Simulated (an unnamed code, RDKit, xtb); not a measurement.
# C6H8O2: ranking a sample of isomers

A sample of isomers of C6H8O2 is drawn. Aim: find which of them has the lowest free energy at 298.15 K, then its properties. The sample is small against all isomers, and the most stable one of this formula need not be in it.

Plan: many cheap relaxations first (GFN2-xTB), then density-functional screening, relaxation at r2SCAN-D4/def2-SVP, vibrations (at GFN2-xTB) and a final energy. The numbers are computed, not measured.

## 1. Drawing up candidates

Isomers were taken from a list of plausible structures; this is a sample, not all of them. That gives 4 candidates.

```csv
label,SMILES,spin
c297,COCC1=C(O)C=C1,singlet
c408,COCC1=CCC1=O,singlet
c753,COCC1=CC=C1O,singlet
c896,COC[C@@H]1C=CC1=O,singlet
```

Candidates are built by distance geometry, with a force field where one applies, in up to four conformers (letters a to d).

## 2. Search with GFN2-xTB

All 11 starts are relaxed the same way. One of them, c753a (taken from a list of tautomers, embedded by distance geometry and MMFF94), in full:

The input, start.xyz:

```xyz
16
c753a
C     -0.595146     0.956195    -3.547516
C      0.079469    -0.561414    -1.824101
C     -0.613256    -0.074244    -0.587241
C     -1.443219    -0.561811     0.356258
C     -1.455207     0.690946     1.015826
C     -0.577243     1.189480     0.131619
O      0.468516     0.585342    -2.675812
O     -0.036368     2.271556    -0.137890
H     -1.443803     1.204718    -3.005691
H     -0.213892     1.819066    -4.085810
H     -0.784963     0.086710    -4.233053
H      1.009984    -1.120390    -1.578859
H     -0.549912    -1.259935    -2.405779
H     -1.919793    -1.513888     0.539950
H     -1.959571     1.042200     1.950960
H      0.498385     2.164602    -0.958423
```

Run with:

```console
$ xtb start.xyz --gfn 2 --opt
```

Standard output (excerpt; [...] marks lines left out):

```text
* xtb version 6.7.1
[...]
          :  # basis functions                  40          :
[...]
          :  # electrons                        44          :
[...]
          :  Hamiltonian                  GFN2-xTB          :
[...]
          :  net charge                          0          :
          :  unpaired electrons                  0          :
[...]
   *** convergence criteria satisfied after 12 iterations ***
[...]
   *** GEOMETRY OPTIMIZATION CONVERGED AFTER 17 ITERATIONS ***
[...]
   *** convergence criteria satisfied after 3 iterations ***
[...]
         ::                     SUMMARY                     ::
         :::::::::::::::::::::::::::::::::::::::::::::::::::::
         :: total energy             -24.917148222469 Eh    ::
         :: gradient norm              0.000500302364 Eh/a0 ::
         :: HOMO-LUMO gap              1.928562075003 eV    ::
         ::.................................................::
         :: SCC energy               -25.219126807844 Eh    ::
         :: -> isotropic ES            0.036527405596 Eh    ::
         :: -> anisotropic ES          0.003277847683 Eh    ::
         :: -> anisotropic XC          0.005607513330 Eh    ::
         :: -> dispersion             -0.010719533160 Eh    ::
         :: repulsion energy           0.301978585376 Eh    ::
         :: add. restraining           0.000000000000 Eh    ::
         :: total charge               0.000000000000 e     ::
         :::::::::::::::::::::::::::::::::::::::::::::::::::::
[...]
        22        2.0000           -0.3370059              -9.1704 (HOMO)
        23                         -0.2661326              -7.2418 (LUMO)
[...]
     #   Z          covCN         q      C6AA      α(0)
     1   6          3.650     0.042    20.171     6.451
     2   6          3.702     0.083    19.355     6.291
     3   6          3.289    -0.047    27.496     8.419
     4   6          3.312    -0.043    26.990     8.291
     5   6          3.239    -0.104    29.615     8.826
     6   6          3.238     0.140    24.139     7.968
     7   8          1.700    -0.324    19.413     5.949
     8   8          1.659    -0.365    20.190     6.066
     9   1          0.924     0.033     2.546     2.495
    10   1          0.925     0.055     2.254     2.348
    11   1          0.924     0.030     2.592     2.518
    12   1          0.924     0.059     2.206     2.323
    13   1          0.923     0.032     2.559     2.501
    14   1          0.926     0.039     2.462     2.453
[...]
molecular dipole:
                 x           y           z       tot (Debye)
 q only:       -0.047      -0.275      -0.487
   full:       -0.088      -0.479      -0.681       2.128
molecular quadrupole (traceless):
[...]
          | TOTAL ENERGY              -24.917148222469 Eh   |
          | GRADIENT NORM               0.000500302364 Eh/α |
          | HOMO-LUMO GAP               1.928562075003 eV   |
           -------------------------------------------------
[...]
```

## 3. What the search left

11 of the 11 relaxations converged. 11 distinct structures remain:

```csv
label,start,SMILES after,spin,energy (kcal/mol)
c408a,drawn,COCC1=CCC1=O,singlet,0.0
c896d,drawn,COC[C@@H]1C=CC1=O,singlet,2.8
c896b,drawn,COC[C@@H]1C=CC1=O,singlet,3.5
c896a,drawn,COC[C@@H]1C=CC1=O,singlet,3.5
c896c,drawn,COC[C@@H]1C=CC1=O,singlet,5.0
c753a,drawn,COCC1=CC=C1O,singlet,39.6
c297a,drawn,COCC1=C(O)C=C1,singlet,40.0
c297c,drawn,COCC1=C(O)C=C1,singlet,41.5
c753b,drawn,COCC1=CC=C1O,singlet,41.8
c753c,drawn,COCC1=CC=C1O,singlet,43.3
c297b,drawn,COCC1=C(O)C=C1,singlet,44.5
```

## 4. Screening with a density functional

A choice of the minima (the low ones first, few conformers of a pattern, up to a cap) and the lowest that fell apart get a single point at r2SCAN-D4/def2-SVP on the tight-binding geometry, and one at HF/STO-3G for comparison. Some singlets are also tried as triplets at the same geometry (label ending in t). Within 40 kcal/mol but not screened, among others: c896a, c896c. The first, c408a:

The input, input.yaml:

```yaml
crystal:
  periodic: [false, false, false]
  atoms:
    - {symbol: C, position_ang: [-1.373179, -2.396694, -0.037240]}
    - {symbol: C, position_ang: [-1.126209, -0.069747, -0.307589]}
    - {symbol: C, position_ang: [0.041825, -0.014545, -1.234358]}
    - {symbol: C, position_ang: [1.276086, -0.548883, -1.263678]}
    - {symbol: C, position_ang: [1.683677, 0.087970, -2.573431]}
    - {symbol: C, position_ang: [0.257216, 0.677635, -2.529044]}
    - {symbol: O, position_ang: [-1.103409, -1.162360, 0.580416]}
    - {symbol: O, position_ang: [-0.386778, 1.375724, -3.254195]}
    - {symbol: H, position_ang: [-1.349837, -3.145845, 0.751358]}
    - {symbol: H, position_ang: [-2.364194, -2.393937, -0.508208]}
    - {symbol: H, position_ang: [-0.623901, -2.644221, -0.797227]}
    - {symbol: H, position_ang: [-2.053916, -0.066411, -0.903161]}
    - {symbol: H, position_ang: [-1.128143, 0.825002, 0.325769]}
    - {symbol: H, position_ang: [1.813115, -1.204384, -0.603377]}
    - {symbol: H, position_ang: [2.486468, 0.821650, -2.518263]}
    - {symbol: H, position_ang: [1.872722, -0.591941, -3.403471]}
basis:
  gaussian: {orbitals: def2-SVP}
magnetization: {spin_polarized: false}
output: {orbitals: {seedname: orbitals}}
scf: {lower_state_search: off}
hamiltonian: {xc: r2scan, dispersion: d4}
```

Run with:

```console
$ dft run input.yaml --threads 2 --pin off --max-ram 5220MiB --events-out events.jsonl --progress --plain --runs-dir runs
```

Standard output (excerpt; [...] marks lines left out):

```text
Warning: RAYON_NUM_THREADS=2 ignored (pool sized by the plan → 2); use --threads N
Functional definition: r2SCAN
  name "r2SCAN"
[...]
1698 factors; their error is unknown
[...]
mean field -10430.63284750 eV, -383.3186870088 hartree, gradient 4.0e-6 eV, S^2 0.000000; 0 other end points of the search recorded, 0 dependent functions left out
reference -10430.63285835 eV, -383.3186874076 hartree; 30, 30 occupied and 122, 122 virtual orbitals, 1698 factors
Total energy: -10430.73036451 eV, -383.3222706929 hartree
Checks for a lower state left out: stability, starts, cluster_reference, orbital_swaps, neighbouring_geometries, increment
```

Wall time 4.2 s (2 threads of Arm Neoverse V1, shared host); peak memory 0.19 GiB.

Relative energies in kcal/mol, each column from its lowest structure that stays in one piece:

```csv
label,SMILES,spin,GFN2-xTB,HF/STO-3G,r2SCAN-D4/def2-SVP
c408a,COCC1=CCC1=O,singlet,0.0,0.0,0.0
c896d,COC[C@@H]1C=CC1=O,singlet,2.8,3.2,2.1
c896b,COC[C@@H]1C=CC1=O,singlet,3.5,3.4,3.0
c753a,COCC1=CC=C1O,singlet,39.6,62.4,50.8
c408at,COCC1=CCC1=O,triplet,–,–,71.7
c896dt,COC[C@@H]1C=CC1=O,triplet,–,–,74.2
```

## 5. Relaxing the best candidates

3 candidates are relaxed at r2SCAN-D4/def2-SVP (chosen among the lowest in one piece, one conformer a pattern). The first, c408a:

input.yaml: that of step 4 with these lines changed.

```diff
@@ -20,6 +20,10 @@
 basis:
-  gaussian: {orbitals: def2-SVP}
-magnetization: {spin_polarized: false}
-output: {orbitals: {seedname: orbitals}}
-scf: {lower_state_search: off}
-hamiltonian: {xc: r2scan, dispersion: d4}
+  gaussian:
+    orbitals: def2-SVP
+hamiltonian:
+  xc: r2scan
+  dispersion: d4
+scf:
+  lower_state_search: off
+relax:
+  f_tol: 0.006
```

Run with:

```console
$ dft run input.yaml --threads 2 --pin off --max-ram 5220MiB --events-out events.jsonl --progress --plain --runs-dir runs
```

Standard output (excerpt; [...] marks lines left out):

```text
Warning: RAYON_NUM_THREADS=2 ignored (pool sized by the plan → 2); use --threads N
[...]
Functional definition: r2SCAN
  name "r2SCAN"
[...]
1698 factors; their error is unknown
[...]
mean field -10430.63284421 eV, -383.3186868878 hartree, gradient 7.6e-6 eV, S^2 0.000000; 0 other end points of the search recorded, 0 dependent functions left out
[...]
reference -10430.63285506 eV, -383.3186872866 hartree; 30, 30 occupied and 122, 122 virtual orbitals, 1698 factors
relax step   1: F+E_penalty+E_count = -10430.73035037 eV  Δ(F+E_penalty+E_count) = +0.000e0 eV  max|allowed force component| = 1.067e0 eV/Å  Δτ_max = 0.0000 Å  (21 SCF iters, accepted)
[...]
relax step   3: F+E_penalty+E_count = -10430.78426216 eV  Δ(F+E_penalty+E_count) = -5.521e-3 eV  max|allowed force component| = 7.875e-2 eV/Å  Δτ_max = 0.0328 Å  (22 SCF iters, accepted)
[...]
Atom 7 at    -0.338475     1.454011    -3.260715 Å, force     0.002210    -0.003390     0.004220 eV/Å
Atom 8 at    -1.283948    -3.165334     0.790525 Å, force    -0.000533     0.000897    -0.000486 eV/Å
Atom 9 at    -2.425251    -2.412528    -0.370887 Å, force     0.000420     0.000193    -0.000147 eV/Å
Atom 10 at    -0.712659    -2.671823    -0.835332 Å, force    -0.000030    -0.000312     0.000228 eV/Å
Atom 11 at    -2.082443    -0.125595    -0.915278 Å, force    -0.000066    -0.000136    -0.000005 eV/Å
Atom 12 at    -1.184708     0.835325     0.274220 Å, force    -0.000037     0.000087    -0.000549 eV/Å
Atom 13 at     1.769411    -1.247518    -0.607584 Å, force    -0.001678     0.001063     0.000508 eV/Å
Atom 14 at     2.544180     0.837798    -2.497327 Å, force    -0.000461    -0.000313    -0.000431 eV/Å
Atom 15 at     1.920801    -0.559312    -3.438593 Å, force     0.000074     0.000113     0.000413 eV/Å
Dipole moment:     0.195443    -0.451611     0.194528 e Å
Checks for a lower state left out: stability, starts, cluster_reference, orbital_swaps, neighbouring_geometries, increment
```

Run time: 43 s. Hardware: 2 threads of Arm Neoverse V1, shared host; peak memory 0.2 GiB.

Energy change by step (eV): 0.0000, -0.0484, -0.0539, -0.0544, -0.0549, -0.0551, -0.0553, -0.0553, -0.0554, -0.0554.

After the run. Bond lengths: C2–C3 1.492 Å, C3–C4 1.359 Å, C4–C5 1.522 Å, C3–C6 1.498 Å, C5–C6 1.562 Å, C1–O7 1.407 Å, C2–O7 1.406 Å, C6–O8 1.202 Å, C1–H9 1.099 Å, C1–H10 1.108 Å, C1–H11 1.108 Å, C2–H12 1.111 Å, C2–H13 1.105 Å, C4–H14 1.094 Å, C5–H15 1.105 Å, C5–H16 1.104 Å. Some angles: C2–C3–C4 134.7°, C2–C3–C6 134.4°, C4–C3–C6 91.0°, C3–C2–O7 113.3°, C3–C4–C5 96.7°, C4–C5–C6 82.8°, C3–C6–C5 89.6°, C3–C6–O8 135.9°, C5–C6–O8 134.6°, C1–O7–C2 113.2°.

## 6. After refinement

```csv
label,spin,r2SCAN-D4/def2-SVP (kcal/mol),"r2SCAN-D4/def2-SVP, relaxed (kcal/mol)",time
c408a,singlet,0.0,0.0,43 s
c896d,singlet,2.1,2.0,40 s
c753a,singlet,50.8,50.0,57 s
```

c408a: Bond lengths: C2–C3 1.492 Å, C3–C4 1.359 Å, C4–C5 1.522 Å, C3–C6 1.498 Å, C5–C6 1.562 Å, C1–O7 1.407 Å, C2–O7 1.406 Å, C6–O8 1.202 Å, C1–H9 1.099 Å, C1–H10 1.108 Å, C1–H11 1.108 Å, C2–H12 1.111 Å, C2–H13 1.105 Å, C4–H14 1.094 Å, C5–H15 1.105 Å, C5–H16 1.104 Å. Some angles: C2–C3–C4 134.7°, C2–C3–C6 134.4°, C4–C3–C6 91.0°, C3–C2–O7 113.3°, C3–C4–C5 96.7°, C4–C5–C6 82.8°, C3–C6–C5 89.6°, C3–C6–O8 135.9°, C5–C6–O8 134.6°, C1–O7–C2 113.2°.

c896d: Bond lengths: C2–C3 1.534 Å, C3–C4 1.523 Å, C4–C5 1.356 Å, C3–C6 1.573 Å, C5–C6 1.491 Å, C1–O7 1.411 Å, C2–O7 1.399 Å, C6–O8 1.202 Å, C1–H9 1.099 Å, C1–H10 1.109 Å, C1–H11 1.105 Å, C2–H12 1.104 Å, C2–H13 1.113 Å, C3–H14 1.107 Å, C4–H15 1.095 Å, C5–H16 1.093 Å. Some angles: C2–C3–C4 116.6°, C2–C3–C6 119.3°, C4–C3–C6 82.3°, C3–C2–O7 113.9°, C3–C4–C5 96.9°, C4–C5–C6 91.3°, C3–C6–C5 89.5°, C3–C6–O8 134.3°, C5–C6–O8 136.2°, C1–O7–C2 113.9°.

c753a: Bond lengths: C2–C3 1.478 Å, C3–C4 1.345 Å, C4–C5 1.568 Å, C3–C6 1.565 Å, C5–C6 1.351 Å, C1–O7 1.414 Å, C2–O7 1.434 Å, C6–O8 1.327 Å, C1–H9 1.107 Å, C1–H10 1.099 Å, C1–H11 1.107 Å, C2–H12 1.107 Å, C2–H13 1.109 Å, C4–H14 1.094 Å, C5–H15 1.088 Å, O8–H16 0.978 Å. Some angles: C2–C3–C4 146.3°, C2–C3–C6 126.1°, C4–C3–C6 87.4°, C3–C2–O7 108.7°, C3–C4–C5 92.8°, C4–C5–C6 87.0°, C3–C6–C5 92.8°, C3–C6–O8 128.3°, C5–C6–O8 138.9°, C1–O7–C2 112.5°.

[end of part 1 of 2]
